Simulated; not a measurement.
# RhPb: the cost of one run

Program: an electronic-structure code. Level of theory: DFT r2SCAN, scalar-relativistic, plane waves, PAW. These are calculated values, not measurements.

3 further runs of the same task are left out: 3 set aside as unsound or not needed.

### 1 The system as given

Symmetry: P4/mmm, No. 123, tetragonal system. The conventional cell has a = 2.949 Å, b = 2.949 Å, c = 3.384 Å, α = 90.00°, β = 90.00°, γ = 90.00°. Around Ti (site symmetry 4/mmm) lie 8 Rh at 2.69 Å and 4 Ti at 2.95 Å. Around Rh (site symmetry 4/mmm) lie 8 Ti at 2.69 Å and 4 Rh at 2.95 Å.

As a file:

```cif
data_structure
_symmetry_space_group_name_H-M 'P4/mmm'
_symmetry_Int_Tables_number 123
_cell_length_a 2.9490
_cell_length_b 2.9490
_cell_length_c 3.3842
_cell_angle_alpha 90.000
_cell_angle_beta 90.000
_cell_angle_gamma 90.000
_cell_volume 29.43
loop_
_atom_site_label
_atom_site_type_symbol
_atom_site_symmetry_multiplicity
_atom_site_Wyckoff_symbol
_atom_site_fract_x
_atom_site_fract_y
_atom_site_fract_z
_atom_site_occupancy
Ti1 Ti 1 d 0.50000 0.50000 0.50000 1
Rh1 Rh 1 a 0.00000 0.00000 0.00000 1
```

It is the result of an earlier relaxation at this level (volume 14.72 Å³/atom; gap on the mesh: none (metal)).

### 2 Ti → Pb: the starting cell

The start of RhPb: fractional positions of relaxed TiRh, cell scaled by 0.968, a guess from tabulated radii.

### 3 Probe: one point at the start (RhPb)

input.yaml reads:

```yaml
crystal:
  lattice:
    - [2.8547626205, 0.0, 0.0]
    - [0.0, 2.8547626205, 0.0]
    - [0.0, 0.0, 3.2760729664]
  atoms:
    - { symbol: Pb, position: [0.5, 0.5, 0.5] }
    - { symbol: Rh, position: [0.0, 0.0, 0.0] }
basis:
  ecutwfc: 500
kpoints:
  mp_grid: { grid: [6, 6, 6] }
hamiltonian:
  xc: r2scan
scf:
  occupations: { method: gaussian, width: 0.1 }
output:
  forces: true
  stress: true
  eigenvalues: true
```

Run with:

```sh
> dft run input.yaml --threads 1 --pin off --max-ram 1331MiB --backend cpu --events-out ev --progress --plain --runs-dir out
```

What time and memory should one allow on 1 thread of an Arm CPU, shared host?

About 7.5 s, with a peak of 0.43 GiB.
